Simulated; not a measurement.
# Zr3PdN: from the start to rest, part 2 of 2

The start is Zr3PdN, a structure type of another compound, with these elements put in. Where does it settle when we relax cell and atoms, and what is it like there?

DFT, PBE, spin-orbit coupling, plane waves, PAW. Relaxing cell and atoms. The steps go on from the part before.

**4. States by energy**

Counts of states in windows (eV from the Fermi level; Gaussian smearing of 0.1 eV), total and projected:

| from | to | total | N p | Pd d | Zr s | Zr d |
| --- | --- | --- | --- | --- | --- | --- |
| -4.5 | -4.0 | 1.40 | 0.72 | 0.08 | 0.17 | 0.36 |
| -4.0 | -3.5 | 2.29 | 0.55 | 0.66 | 0.30 | 0.67 |
| -3.5 | -3.0 | 4.44 | 0.13 | 3.10 | 0.22 | 0.90 |
| -3.0 | -2.5 | 4.83 | 0.23 | 3.66 | 0.14 | 0.69 |
| -2.5 | -2.0 | 1.14 | 0.02 | 0.83 | 0.07 | 0.19 |
| -2.0 | -1.5 | 0.58 | 0.02 | 0.05 | 0.12 | 0.37 |
| -1.5 | -1.0 | 1.78 | 0.04 | 0.21 | 0.27 | 1.16 |
| -1.0 | -0.5 | 2.78 | 0.04 | 0.35 | 0.20 | 2.04 |
| -0.5 | 0.0 | 1.48 | 0.01 | 0.16 | 0.09 | 1.06 |
| 0.0 | 0.5 | 2.49 | 0.03 | 0.22 | 0.05 | 2.07 |
| 0.5 | 1.0 | 1.78 | 0.07 | 0.08 | 0.05 | 1.51 |
| 1.0 | 1.5 | 2.12 | 0.09 | 0.10 | 0.12 | 1.73 |
| 1.5 | 2.0 | 1.64 | 0.06 | 0.10 | 0.06 | 1.32 |

The bands computed are complete only to about 2.6 eV above the Fermi level.

**5. Charges**

Gathered by element (positive charge: electrons given up): Löwdin charges also hold the electrons that the projection spills.

| element | atoms | Bader charge (e) | Bader volume (Å³) | Löwdin charge (e) |
| --- | --- | --- | --- | --- |
| Pd | 1 | -1.92 | 28.1 | +0.82 |
| Zr | 3 | +1.32 | 15.9 | +0.14 |
| N | 1 | -2.03 | 11.9 | -0.65 |

Löwdin charges rest on a small set of atomic orbitals that misses 1.0 % of the electrons, so they need not add up to the cell's charge and can differ from Bader's even in sign.

**6. Real-space fields**

Maps in the plane spanned by b and c at height 0.500 along a (axes of the input's cell), one cell: b runs left to right (13 points from zero), c bottom to top (13 points), 90° apart. These are the smooth PAW fields, not the true ones near the nuclei. The potential's zero is the program's own.

Valence density. Values in e/Å³, 13 rows by 13 columns:
```
0.12 0.12 0.13 0.20 0.81 2.96 4.17 4.17 2.96 0.81 0.20 0.13 0.12
0.13 0.13 0.13 0.16 0.36 1.17 2.22 2.22 1.17 0.36 0.16 0.13 0.13
0.23 0.20 0.16 0.16 0.22 0.37 0.57 0.57 0.37 0.22 0.16 0.16 0.20
1.11 0.81 0.36 0.22 0.28 0.46 0.69 0.69 0.46 0.28 0.22 0.36 0.81
3.68 2.96 1.17 0.37 0.46 1.06 2.02 2.02 1.06 0.46 0.37 1.17 2.96
3.29 4.17 2.22 0.57 0.69 2.02 3.57 3.57 2.02 0.69 0.57 2.22 4.17
3.29 4.17 2.22 0.57 0.69 2.02 3.57 3.57 2.02 0.69 0.57 2.22 4.17
3.68 2.96 1.17 0.37 0.46 1.06 2.02 2.02 1.06 0.46 0.37 1.17 2.96
1.11 0.81 0.36 0.22 0.28 0.46 0.69 0.69 0.46 0.28 0.22 0.36 0.81
0.23 0.20 0.16 0.16 0.22 0.37 0.57 0.57 0.37 0.22 0.16 0.16 0.20
0.13 0.13 0.13 0.16 0.36 1.17 2.22 2.22 1.17 0.36 0.16 0.13 0.13
0.12 0.12 0.13 0.20 0.81 2.96 4.17 4.17 2.96 0.81 0.20 0.13 0.12
0.11 0.12 0.13 0.23 1.11 3.68 3.29 3.29 3.68 1.11 0.23 0.13 0.12
```

Electrostatic energy of an electron. Ten even steps from '0' (-71.20 eV) to '9' (19.20 eV):
```
9999731137999
9999864468999
8999988889999
6789999999987
2368985589863
0148952259841
0148952259841
2368985589863
6789999999987
8999988889999
9999864468999
9999731137999
9998620026899
```

Atoms within 0.2 Å of the plane, in fractions of b and c: Zr at (1.00, 0.50), Zr at (0.50, 0.00), N at (0.50, 0.50).

At the density minimum on some short contacts:

| contact | length (Å) | minimum at (fraction) | density (e/Å³) |
| --- | --- | --- | --- |
| Zr2–N5 | 2.220 | 0.53 | 0.514 |

**7. Summary of results**

What follows sums up all 2 parts.

| quantity | value |
| --- | --- |
| moves | 4 |
| energy gained | 118.7 meV/atom |
| largest move | 0.00 Å |
| space group (0.01 Å), before / after | Pm-3m / Pm-3m |
| cell | a = 4.441 Å, b = 4.441 Å, c = 4.441 Å, α = 90.00°, β = 90.00°, γ = 90.00° |
| volume | 17.52 Å³/atom (+12.0 %) |
| pressure at the end | 0.01 GPa |
| formation energy (elements from separate runs) | -0.94 eV/atom |
| character | metal |
| density of states, mean within 0.25 eV of the Fermi level | 3.3 per eV per cell |
| Bader charges | Pd -1.92, Zr +1.32, N -2.03 e |
| moments | none |

What this shows: The volume grew by 12.0 %, and the atoms end where they began within the cell; the energy fell by 118.7 meV per atom. With 8 symmetry operations imposed, the end may be a saddle point towards distortions that break them. It is a metal; within 0.25 eV of the Fermi level the density of states averages 3.3 per eV per cell, mostly Zr d (79 %). Set against separate runs on the elements (Pd fcc, Zr hcp, N2 molecule), it forms at -0.94 eV per atom, so it holds against falling apart into elements. By Bader's partition Zr gives up most (+1.32 e) and N takes most (-2.03 e).

The run behind this (5 atoms in its input) took 6.3 min of wall time on 2 threads of Arm Neoverse V2, with a peak memory of 0.95 GiB. Launch command: `dft run input.yaml --threads 2 --pin off --max-ram 2560MiB --backend cpu --events-out ev --progress --plain --runs-dir out`. The host was shared, so the time is rough. The program was a development build.
